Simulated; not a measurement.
# DyMgSb3: what a guessed cell relaxes into, part 2 of 3

Aim: relax a trial structure of DyMgSb3 and see where it ends.

DFT PBE, scalar-relativistic, plane waves, PAW; 4f electrons in the core of a trivalent norm-conserving potential.

### 4 Full relaxation

The end of the coarse run is made exact in the group found at a tolerance of 0.06 Å and reduced to its primitive cell.

Contents of input.yaml:

```yaml
crystal:
  lattice:
    - [4.1950106195, 0.0, 0.0]
    - [0.0, 4.4002699961, 0.0]
    - [0.0, 0.0, 7.8608981773]
  atoms:
    - { symbol: Dy, position: [0.5, 0.5, 0.5] }
    - { symbol: Mg, position: [0.5, 0.0, 0.0] }
    - { symbol: Sb, position: [0.0, 0.5, 0.8106876721] }
    - { symbol: Sb, position: [0.0, 0.5, 0.1893123279] }
    - { symbol: Sb, position: [0.0, 0.0, 0.5] }
basis:
  ecutwfc: 630
kpoints:
  mp_grid: { grid: [10, 8, 6] }
hamiltonian:
  xc: pbe
  pseudopotentials:
    kind: paw
    paw: { Dy: "pseudopotentials/pbe/nc/lanthanide_3plus/Dy.nc.paw" }
scf:
  occupations: { method: gaussian, width: 0.1 }
output:
  forces: true
  stress: true
  eigenvalues: true
relax:
  adjacent_minimum: "off"
  f_tol: 0.01
  max_steps: 80
  cell: { stress_tol: 0.05 }
```

On the command line:

```bash
$ dft run input.yaml --threads 1 --pin off --max-ram 2560MiB --backend cpu --events-out ev --progress --plain --runs-dir out
```

Standard output:

```text
Warning: RAYON_NUM_THREADS=1 ignored (pool sized by the plan → 1); use --threads N
Dy: read from a norm-conserving record beside PAW files; such a site has no one-centre terms, and under a hybrid no exact exchange with its core (scaled_semilocal), whatever hamiltonian.pseudopotentials.frozen_core_exchange says
Engine: dft, aarch64-unknown-linux-gnu
Pseudopotentials: kind: paw
Pseudopotential: Dy, nc, valence charge 11, recommended cutoff 625.861884 eV (normal), <dir>
Pseudopotential: Mg, paw, valence charge 10, recommended cutoff 420 eV (normal), Mg.paw
Pseudopotential: Sb, paw, valence charge 15, recommended cutoff 420 eV (normal), Sb.paw
Functional definition: PBE
  parameter kappa = 0.804
  parameter beta = 0.06672455060314922
  exchange = pbe_x(kappa = kappa, mu = beta*pi^2/3)
  correlation = pbe_c(beta = beta)
Crystal: 5 atoms, lattice volume = 145.106 Å³
Basis set: ecut = 630 eV, 5207 PW (Γ), exchange–correlation on 72×80×144 points (8 copies of the dense FFT grid, shifted against one another)
Bands: 40, of which v1, the nominal top of the filled ones, is band 33 counted from 1 (32 counted from 0)
Symmetry: 8 space group operations
Space group: Pmmm (ITA 47), of the structure as read, at distance tolerance 5.3e-5 Å
k-points: 120 of 480
Non-local potential: Dy, projectors of the file, l = 0: 2, l = 1: 2, l = 2: 2, l = 3: 1
Non-local potential: Mg, projectors of the file, l = 0: 3, l = 1: 2, l = 2: 1
Non-local potential: Sb, projectors of the file, l = 0: 2, l = 1: 2, l = 2: 2, l = 3: 2
PAW form: soft (Blöchl's): semilocal exchange-correlation on the pseudo side does not see the compensation charge
PAW one-centre angular grid: Mg, 110 points (default); XC on 64 Gauss nodes
PAW one-centre angular grid: Sb, 590 points (default); XC on 64 Gauss nodes
Initial density: superposition of atomic densities (chi_scale 0.1, normalization cell, long waves kept (reshape's long-wave potential 0.01 eV rms))
Initial wavefunctions: pseudopotential atomic-orbital guess
Functional: x = pbe(κ = 0.804, μ = 0.2195149727645171), c = pbe(β = 0.06672455060314922)
SCF iter   1: F=—  HF=-22561.461238 eV  |F-HF|=—  |Δ(HF+E_count)|=         —  Δρ=3.65e-2  dr2=8.97e0  ethr=3.10e-3  ⟨swp⟩=7.5  Hψ=22786  notcnv=0
preconditioner: auto → Kerker (q_TF=auto, 2.393 Å⁻¹)  [metal: Δε(μ)=0.022 eV  Ē_g=6.260 eV  σ=0.100 eV  W_gap=0.12  n_scr=36 (ndim 8)  ℏωp=13.8 eV  f_vac=0.000  D(μ)=3.13/eV (n_scr^D=16)]
SCF iter   2: F=—  HF=-22560.365503 eV  |F-HF|=—  |Δ(HF+E_count)|=    1.10e0  Δρ=1.80e-2  dr2=2.16e0  ethr=3.10e-3  ⟨swp⟩=4.1  Hψ=8103  notcnv=0  defer=183
SCF iter   3: F=—  HF=-22560.055075 eV  |F-HF|=—  |Δ(HF+E_count)|=   3.10e-1  Δρ=4.73e-3  dr2=1.84e-1  ethr=3.10e-3  ⟨swp⟩=3.4  Hψ=7096  notcnv=0  defer=181
SCF iter   4: F=—  HF=-22560.026862 eV  |F-HF|=—  |Δ(HF+E_count)|=   2.82e-2  Δρ=1.59e-3  dr2=1.14e-2  ethr=2.78e-4  ⟨swp⟩=3.3  Hψ=8068  notcnv=0  defer=181
SCF iter   5: F=—  HF=-22560.024692 eV  |F-HF|=—  |Δ(HF+E_count)|=   2.17e-3  Δρ=3.03e-4  dr2=2.08e-4  ethr=1.73e-5  ⟨swp⟩=2.8  Hψ=7147  notcnv=0  defer=180
SCF iter   6: F=—  HF=-22560.024681 eV  |F-HF|=—  |Δ(HF+E_count)|=   1.10e-5  Δρ=1.28e-4  dr2=6.51e-5  ethr=3.16e-7  ⟨swp⟩=2.9  Hψ=9172  notcnv=0  defer=180
SCF iter   7: F=—  HF=-22560.024720 eV  |F-HF|=—  |Δ(HF+E_count)|=   3.90e-5  Δρ=4.13e-5  dr2=4.69e-6  ethr=9.86e-8  ⟨swp⟩=3.0  Hψ=7718  notcnv=0  defer=180
SCF iter   8: F=—  HF=-22560.024720 eV  |F-HF|=—  |Δ(HF+E_count)|=   1.06e-7  Δρ=1.06e-5  dr2=3.05e-7  ethr=7.11e-9  ⟨swp⟩=3.2  Hψ=9373  notcnv=0  defer=181
SCF iter   9: F=-22560.024720 eV  HF=-22560.024720 eV  |F-HF|=7.60e-9  |Δ(HF+E_count)|=   2.70e-8  Δρ=3.11e-6  dr2=2.17e-8  ethr=1.52e-10  ⟨swp⟩=16.3  Hψ=27073  notcnv=0
SCF 1 converged in 9 iterations: F = -22560.024720 eV  dr2 = 2.17e-8
relax step   1: F+E_penalty+E_count = -22560.02471996 eV  Δ(F+E_penalty+E_count) = +0.000e0 eV  max|allowed force component| = 4.910e-2 eV/Å  Δτ_max = 0.0000 Å  P = +0.031 GPa  Ω = 145.106 Å³  (9 SCF iters, dr2 threshold 1.00e-7 eV, accepted)
Crystal: 5 atoms, lattice volume = 145.260 Å³
Basis set: ecut = 630 eV, 5265 PW (Γ), exchange–correlation on 72×80×144 points (8 copies of the dense FFT grid, shifted against one another)
Initial density: handed on by an earlier stage of this run
Initial wavefunctions: those handed on with the density
iter 1 solved again at ethr=9.52e-6 eV; its pass at ethr=3.10e-3 eV (dr2=6.28e-3 eV) is discarded
SCF iter   1: F=—  HF=-22560.044884 eV  |F-HF|=—  |Δ(HF+E_count)|=         —  Δρ=1.22e-3  dr2=6.27e-3  ethr=9.52e-6  ⟨swp⟩=3.0  Hψ=30275  notcnv=0
preconditioner: auto → Kerker (q_TF=auto, 2.392 Å⁻¹)  [metal: Δε(μ)=0.011 eV  Ē_g=6.667 eV  σ=0.100 eV  W_gap=0.06  n_scr=38 (ndim 8)  ℏωp=13.8 eV  f_vac=0.000  D(μ)=2.14/eV (n_scr^D=8)]
SCF iter   2: F=—  HF=-22560.044315 eV  |F-HF|=—  |Δ(HF+E_count)|=   5.69e-4  Δρ=7.59e-4  dr2=2.64e-3  ethr=9.50e-6  ⟨swp⟩=1.4  Hψ=4999  notcnv=0
SCF iter   3: F=—  HF=-22560.043972 eV  |F-HF|=—  |Δ(HF+E_count)|=   3.43e-4  Δρ=1.11e-4  dr2=4.25e-5  ethr=4.00e-6  ⟨swp⟩=2.6  Hψ=5996  notcnv=0
SCF iter   4: F=—  HF=-22560.043998 eV  |F-HF|=—  |Δ(HF+E_count)|=   2.59e-5  Δρ=4.85e-5  dr2=1.23e-5  ethr=6.44e-8  ⟨swp⟩=2.9  Hψ=8651  notcnv=0
SCF iter   5: F=-22560.043996 eV  HF=-22560.043997 eV  |F-HF|=1.92e-7  |Δ(HF+E_count)|=   1.34e-6  Δρ=1.45e-5  dr2=4.59e-7  ethr=7.58e-10  ⟨swp⟩=9.1  Hψ=28040  notcnv=0
SCF 2 converged in 5 iterations: F = -22560.043996 eV  dr2 = 4.59e-7
relax step   2: F+E_penalty+E_count = -22560.04399648 eV  Δ(F+E_penalty+E_count) = -1.928e-2 eV  max|allowed force component| = 5.734e-2 eV/Å  Δτ_max = 0.0076 Å  P = -0.112 GPa  Ω = 145.260 Å³  energy of the carried Pulay correction = -2.371e-5 eV  (5 SCF iters, dr2 threshold 5.00e-7 eV, accepted)
Crystal: 5 atoms, lattice volume = 144.674 Å³
iter 1 solved again at ethr=1.59e-6 eV; its pass at ethr=3.10e-3 eV (dr2=1.05e-3 eV) is discarded
SCF iter   1: F=—  HF=-22560.045407 eV  |F-HF|=—  |Δ(HF+E_count)|=         —  Δρ=6.45e-4  dr2=1.06e-3  ethr=1.59e-6  ⟨swp⟩=3.2  Hψ=27790  notcnv=0
preconditioner: auto → Kerker (q_TF=auto, 2.394 Å⁻¹)  [metal: Δε(μ)=0.023 eV  Ē_g=6.673 eV  σ=0.100 eV  W_gap=0.13  n_scr=38 (ndim 8)  ℏωp=13.8 eV  f_vac=0.000  D(μ)=1.92/eV (n_scr^D=6)]
SCF iter   2: F=—  HF=-22560.045268 eV  |F-HF|=—  |Δ(HF+E_count)|=   1.39e-4  Δρ=3.97e-4  dr2=4.25e-4  ethr=1.59e-6  ⟨swp⟩=1.3  Hψ=4892  notcnv=0
SCF iter   3: F=—  HF=-22560.045205 eV  |F-HF|=—  |Δ(HF+E_count)|=   6.35e-5  Δρ=6.23e-5  dr2=8.62e-6  ethr=6.44e-7  ⟨swp⟩=2.8  Hψ=6655  notcnv=0
SCF iter   4: F=—  HF=-22560.045234 eV  |F-HF|=—  |Δ(HF+E_count)|=   2.93e-5  Δρ=2.34e-5  dr2=1.90e-6  ethr=1.31e-8  ⟨swp⟩=3.2  Hψ=8642  notcnv=0
SCF iter   5: F=-22560.045234 eV  HF=-22560.045234 eV  |F-HF|=1.21e-7  |Δ(HF+E_count)|=   5.42e-8  Δρ=7.82e-6  dr2=1.99e-7  ethr=3.11e-10  ⟨swp⟩=7.9  Hψ=26288  notcnv=0
SCF 3 converged in 5 iterations: F = -22560.045234 eV  dr2 = 1.99e-7
relax step   3: F+E_penalty+E_count = -22560.04523374 eV  Δ(F+E_penalty+E_count) = -1.237e-3 eV  max|allowed force component| = 2.355e-2 eV/Å  Δτ_max = 0.0133 Å  P = +0.102 GPa  Ω = 144.674 Å³  energy of the carried Pulay correction = +6.626e-5 eV  (5 SCF iters, dr2 threshold 2.06e-7 eV, accepted)
Crystal: 5 atoms, lattice volume = 144.957 Å³
Basis set: ecut = 630 eV, 5281 PW (Γ), exchange–correlation on 72×80×144 points (8 copies of the dense FFT grid, shifted against one another)
iter 1 solved again at ethr=9.73e-8 eV; its pass at ethr=3.10e-3 eV (dr2=6.42e-5 eV) is discarded
SCF iter   1: F=—  HF=-22560.045442 eV  |F-HF|=—  |Δ(HF+E_count)|=         —  Δρ=1.69e-4  dr2=7.04e-5  ethr=9.73e-8  ⟨swp⟩=3.9  Hψ=26366  notcnv=0
preconditioner: auto → Kerker (q_TF=auto, 2.393 Å⁻¹)  [metal: Δε(μ)=0.018 eV  Ē_g=6.670 eV  σ=0.100 eV  W_gap=0.10  n_scr=38 (ndim 8)  ℏωp=13.8 eV  f_vac=0.000  D(μ)=1.98/eV (n_scr^D=6)]
SCF iter   2: F=—  HF=-22560.045432 eV  |F-HF|=—  |Δ(HF+E_count)|=   9.94e-6  Δρ=1.02e-4  dr2=2.57e-5  ethr=9.73e-8  ⟨swp⟩=1.9  Hψ=5001  notcnv=0
SCF iter   3: F=—  HF=-22560.045427 eV  |F-HF|=—  |Δ(HF+E_count)|=   5.46e-6  Δρ=1.34e-5  dr2=4.17e-7  ethr=3.89e-8  ⟨swp⟩=3.1  Hψ=6841  notcnv=0
SCF iter   4: F=—  HF=-22560.045427 eV  |F-HF|=—  |Δ(HF+E_count)|=   8.04e-8  Δρ=5.86e-6  dr2=1.11e-7  ethr=1.03e-10  ⟨swp⟩=10.2  Hψ=25463  notcnv=0
SCF iter   5: F=-22560.045427 eV  HF=-22560.045427 eV  |F-HF|=3.26e-9  |Δ(HF+E_count)|=   5.69e-9  Δρ=1.98e-6  dr2=8.00e-9  ethr=1.03e-10  ⟨swp⟩=5.8  Hψ=17814  notcnv=0
SCF 4 converged in 5 iterations: F = -22560.045427 eV  dr2 = 8.00e-9
relax step   4: F+E_penalty+E_count = -22560.04542690 eV  Δ(F+E_penalty+E_count) = -1.932e-4 eV  max|allowed force component| = 2.192e-3 eV/Å  Δτ_max = 0.0033 Å  P = +0.002 GPa  Ω = 144.957 Å³  energy of the carried Pulay correction = +2.276e-5 eV  (5 SCF iters, dr2 threshold 6.80e-8 eV, accepted)
Basis set: ecut = 630 eV, 5281 PW (Γ), exchange–correlation on 72×72×144 points (8 copies of the dense FFT grid, shifted against one another)
Initial wavefunctions: pseudopotential atomic-orbital guess (no wavefunctions were taken with the density)
iter 1 solved again at ethr=1.44e-7 eV; its pass at ethr=3.10e-3 eV (dr2=9.50e-5 eV) is discarded
SCF iter   1: F=—  HF=-22560.045593 eV  |F-HF|=—  |Δ(HF+E_count)|=         —  Δρ=4.51e-5  dr2=2.11e-7  ethr=1.44e-7  ⟨swp⟩=5.6  Hψ=37640  notcnv=0
preconditioner: auto → Kerker (q_TF=auto, 2.393 Å⁻¹)  [metal: Δε(μ)=0.018 eV  Ē_g=6.668 eV  σ=0.100 eV  W_gap=0.10  n_scr=38 (ndim 8)  ℏωp=13.8 eV  f_vac=0.000  D(μ)=1.98/eV (n_scr^D=6)]
SCF iter   2: F=—  HF=-22560.045651 eV  |F-HF|=—  |Δ(HF+E_count)|=   5.76e-5  Δρ=2.36e-5  dr2=5.82e-8  ethr=3.19e-10  ⟨swp⟩=3.7  Hψ=11903  notcnv=0
SCF iter   3: F=—  HF=-22560.045651 eV  |F-HF|=—  |Δ(HF+E_count)|=   2.90e-7  Δρ=5.83e-7  dr2=7.19e-10  ethr=8.82e-11  ⟨swp⟩=2.3  Hψ=8745  notcnv=0
SCF iter   4: F=—  HF=-22560.045651 eV  |F-HF|=—  |Δ(HF+E_count)|=  1.24e-10  Δρ=3.13e-7  dr2=3.06e-10  ethr=1.00e-12  ⟨swp⟩=10.8  Hψ=25920  notcnv=0
SCF iter   5: F=-22560.045651 eV  HF=-22560.045651 eV  |F-HF|=7.28e-12  |Δ(HF+E_count)|=  2.91e-11  Δρ=9.84e-8  dr2=2.30e-11  ethr=1.00e-12  ⟨swp⟩=4.9  Hψ=20006  notcnv=0
SCF 5 converged in 5 iterations: F = -22560.045651 eV  dr2 = 2.30e-11
relax step   5: F+E_penalty+E_count = -22560.04565085 eV  Δ(F+E_penalty+E_count) = -2.239e-4 eV  max|allowed force component| = 2.244e-3 eV/Å  Δτ_max = 0.0000 Å  P = +0.004 GPa  Ω = 144.957 Å³  stress off target by 2.05e-2 GPa  SCF on the basis re-selected at this cell (its energy is not comparable with the rows above)  (5 SCF iters)
basis re-selected at this cell: Δ(F+E_penalty+E_count) = -2.239e-4 eV, ΔP = +0.002 GPa vs the last step (what re-selecting the basis moved, of the pressure what is left beyond the Pulay correction that the steps carried, after the strain that the cell walked since its last selection, with what the two solves' SCF thresholds leave and, on support functions, any second-order correction that the steps lacked; it is no measure of the basis error at this ecutwfc). The dense FFT grid was sized anew with the basis: this SCF ran on 36×36×72 points, the steps before it on 36×40×72, so part of this shift can come from that change (see relax.cell in the input reference). This SCF's stress stands 2.05e-2 GPa from its target on what of the cell is left free (relax.cell.stress_tol is 5.00e-2 GPa) and its largest allowed force component is 2.24e-3 eV/Å (relax.f_tol is 1.00e-2 eV/Å): within both
SCF converged after 5 iterations
Free energy (F): -22560.045651 eV
Harris-Foulkes:  -22560.045651 eV  (|F-HF|=7.28e-12)
Internal energy: -22560.035745 eV  (E = F + TS)
E sigma→0 (E₀):  -22560.040698 eV
Entropy (-TS):   -0.009906 eV (-1.981 meV/atom)
Fermi energy:    9.368599 eV
--- Per-component energies (eV) ---
  E_band       = -992.526719
  E_kinetic    = 984.600661
  E_local      = -7151.216514  (includes V_loc(G=0)·N_el)
  E_nonlocal   = 1206.996963
  E_hartree    = 3005.109995
  E_xc         = -742.068595
  E_vxc        = -527.191115  (∫ρ·V_xc dr)
  E_paw        = -14020.806424  (= ΣΔE_a)
  E_vpaw       = -1515.936716  (= ΣTr[D̂ρ^β])
  E_aug_tail   = -0.000002  (compensation charges beyond the density's cutoff)
  E_ewald      = -5842.651830
  E_smearing   = -0.009906  (= −TS)
  E_closure    = -0.000000  (closes the sum)
  Σ components = -22560.045651   (vs F -22560.045651, Δ=0.00e0)
--- Forces (eV/Å), atoms counted from 1 ---
  atom   1  Dy    -0.00000000     0.00000000     0.00000000
  atom   2  Mg    -0.00000000     0.00000000     0.00000000
  atom   3  Sb     0.00000000     0.00000000    -0.00224367
  atom   4  Sb     0.00000000     0.00000000     0.00224367
  atom   5  Sb    -0.00000000     0.00000000     0.00000000
  max |Σ_I F_I| component: 1.97e-29 eV/Å
--- Stress (GPa, compression-positive) ---
        0.020494       0.000000       0.000000
        0.000000      -0.001932       0.000000
        0.000000       0.000000      -0.006349
  P = ⅓ Tr σ = 0.0041 GPa (0.041 kbar)
--- Band table (eV; the first three rows and the last of 120) ---
  k-point 0: bands = ["-67.7091", "-38.5621", "-34.4742", "-34.4630", "-34.4555", "-19.6101", "-19.6048", "-19.5493", "-19.5193", "-19.5034", "-19.4913", "-19.4501", "-19.4470", "-19.4464", "-19.4447", "-19.4074", "-19.3860", "-19.3829", "-19.3766", "-19.3605", "-14.3810", "-14.3649", "-14.3554", "-1.9905", "0.2270", "0.4667", "6.2458", "7.2058", "7.7357", "8.0667", "8.5203", "8.8532", "9.0660", "9.6211", "9.8285", "9.9017", "11.1193", "11.1423", "11.9777", "12.5403"]
  k-point 1: bands = ["-67.7091", "-38.5621", "-34.4742", "-34.4630", "-34.4555", "-19.6096", "-19.6064", "-19.5496", "-19.5194", "-19.4986", "-19.4913", "-19.4536", "-19.4479", "-19.4462", "-19.4431", "-19.4080", "-19.3862", "-19.3827", "-19.3778", "-19.3593", "-14.3810", "-14.3649", "-14.3554", "-1.9314", "-0.2902", "1.0287", "5.9536", "7.2651", "7.7237", "8.0067", "8.4372", "8.7208", "9.2543", "9.6153", "9.8504", "10.2463", "11.1195", "11.4544", "12.1952", "12.5323"]
  k-point 2: bands = ["-67.7091", "-38.5621", "-34.4742", "-34.4630", "-34.4555", "-19.6093", "-19.6084", "-19.5504", "-19.5197", "-19.4913", "-19.4867", "-19.4573", "-19.4569", "-19.4446", "-19.4398", "-19.4093", "-19.3865", "-19.3824", "-19.3799", "-19.3573", "-14.3810", "-14.3649", "-14.3554", "-1.7698", "-0.8006", "1.6215", "5.4018", "7.4336", "7.6975", "8.0416", "8.2496", "8.3229", "9.1864", "9.9908", "10.3655", "10.9194", "11.1200", "11.5258", "12.2277", "12.2393"]
  k-point 119: bands = ["-67.7091", "-38.5593", "-34.4742", "-34.4633", "-34.4558", "-19.6054", "-19.5967", "-19.5402", "-19.5201", "-19.5045", "-19.4912", "-19.4811", "-19.4488", "-19.4472", "-19.4212", "-19.4074", "-19.3879", "-19.3851", "-19.3703", "-19.3551", "-14.4265", "-14.4204", "-14.3617", "-0.1350", "-0.1180", "1.1796", "5.1917", "6.0034", "6.1267", "6.7492", "6.8238", "7.0079", "7.9730", "8.5087", "9.2804", "10.7079", "11.7931", "11.9303", "12.8939", "13.1161"]
--- Relaxed structure (4 steps of the walk, 4 accepted, 1 SCFs on fresh bases) ---
  F+E_penalty+E_count = -22560.04565085 eV   max|allowed force component| = 2.244e-3 eV/Å   (the final SCF, on the basis selected at the relaxed cell)
  cell:  # Å, volume = 144.9574 Å³
    - [4.287069859740105, 0.0, 0.0]
    - [0.0, 4.286020203877925, 0.0]
    - [0.0, 0.0, 7.889064429736706]
  atoms:
    - { symbol: Dy, position: [0.5, 0.5, 0.5] }
    - { symbol: Mg, position: [0.5, 0.0, -4.413550301379521e-20] }
    - { symbol: Sb, position: [0.0, 0.5, 0.8103715123611702] }
    - { symbol: Sb, position: [0.0, 0.5, 0.18962848763882978] }
    - { symbol: Sb, position: [0.0, 0.0, 0.5] }
```

Run time: 4.9 min. Hardware: 1 thread of Arm Neoverse V2, shared host; peak memory 1 GiB.

Relaxation path:

```csv
step,energy from step 1 (eV/cell),largest force component (eV/Å),pressure (GPa),volume (Å³)
1,0.0000,0.0491,0.03,145.11
2,-0.0193,0.0573,-0.11,145.26
3,-0.0205,0.0236,0.10,144.67
4,-0.0207,0.0022,0.00,144.96
5,-0.0209,0.0022,0.00,144.96
```

Step 1 is the start. Step 5 repeats the geometry before it on a plane-wave basis chosen anew for that cell, so its energy need not be comparable with the rows above.

|  | before | after | change |
| --- | --- | --- | --- |
| a (Å) | 4.195 | 4.287 | +2.2 % |
| b (Å) | 4.400 | 4.286 | -2.6 % |
| c (Å) | 7.861 | 7.889 | +0.4 % |
| volume (Å³/atom) | 29.02 | 28.99 | -0.1 % |
| shortest distance (Å) | 2.976 | 2.992 | +0.5 % |
| space group (0.01 Å) | Pmmm | Pmmm | same |

Forces and stress were held to the start's 8 operations: a distortion of lower symmetry was not tested.

### 5 Changed: ecutwfc 300 eV

Contents of input.yaml:

```yaml
crystal:
  lattice:
    - [4.2870698597, 0.0, 0.0]
    - [0.0, 4.2860202039, 0.0]
    - [0.0, 0.0, 7.8890644297]
  atoms:
    - { symbol: Dy, position: [0.5, 0.5, 0.5] }
    - { symbol: Mg, position: [0.5, 0.0, 0.0] }
    - { symbol: Sb, position: [0.0, 0.5, 0.8103715124] }
    - { symbol: Sb, position: [0.0, 0.5, 0.1896284876] }
    - { symbol: Sb, position: [0.0, 0.0, 0.5] }
basis:
  ecutwfc: "300 eV"
kpoints:
  mp_grid: { grid: [10, 8, 6] }
hamiltonian:
  xc: pbe
  pseudopotentials:
    kind: paw
    paw: { Dy: "pseudopotentials/pbe/nc/lanthanide_3plus/Dy.nc.paw" }
scf:
  occupations: { method: gaussian, width: 0.1 }
output:
  forces: true
  eigenvalues: true
  stress: true
```

On the command line:

```bash
$ dft run input.yaml --threads 1 --pin off --max-ram 2560MiB --backend cpu --events-out ev --progress --plain --runs-dir out
```

Standard output, cut to the lines that bear on the results:

```text
Warning: basis.ecutwfc = 300 eV is below the records' recommended 625.861884 eV, and the density's cutoff is lower with it unless basis.ecutrho_ratio is high enough to keep the records' density cutoff: compare with a run at a higher cutoff
Warning: RAYON_NUM_THREADS=1 ignored (pool sized by the plan → 1); use --threads N
Dy: read from a norm-conserving record beside PAW files; such a site has no one-centre terms, and under a hybrid no exact exchange with its core (scaled_semilocal), whatever hamiltonian.pseudopotentials.frozen_core_exchange says
[...]
Pseudopotentials: kind: paw
[...]
Fermi energy:    9.370557 eV
[...]
--- Forces (eV/Å), atoms counted from 1 ---
  atom   1  Dy     0.00000000     0.00000000     0.00000000
  atom   2  Mg     0.00000000     0.00000000    -0.00000000
  atom   3  Sb    -0.00000000     0.00000000    -0.01729771
  atom   4  Sb     0.00000000     0.00000000     0.01729771
  atom   5  Sb     0.00000000     0.00000000     0.00000000
[...]
--- Stress (GPa, compression-positive) ---
        0.043683       0.000000      -0.000000
        0.000000       0.051604       0.000000
       -0.000000       0.000000      -0.116335
  P = ⅓ Tr σ = -0.0070 GPa (-0.070 kbar)
--- Band table (eV; the first three rows and the last of 120) ---
[...]
```

Wall time 22 s (1 thread of Arm Neoverse V2, shared host); peak memory 0.51 GiB.

```csv
run,ending,energy change,pressure (GPa),gap (eV),force (eV/Å),cycles,time
step 4,converged,0,0.0,0.00,0.00,-,4.9 min
variant,converged,+420.2 meV/atom,0.0,0.00,0.02,9,22 s
```

Changing the cutoff moves the energy by +420.2 meV/atom. The lower cutoff gives the higher energy: the smaller basis describes the state less well. The log warns that the cutoff is under what these potentials recommend, so the shift is basis error. The variant is not converged in its settings.

(Part 2 of 3 ends here.)
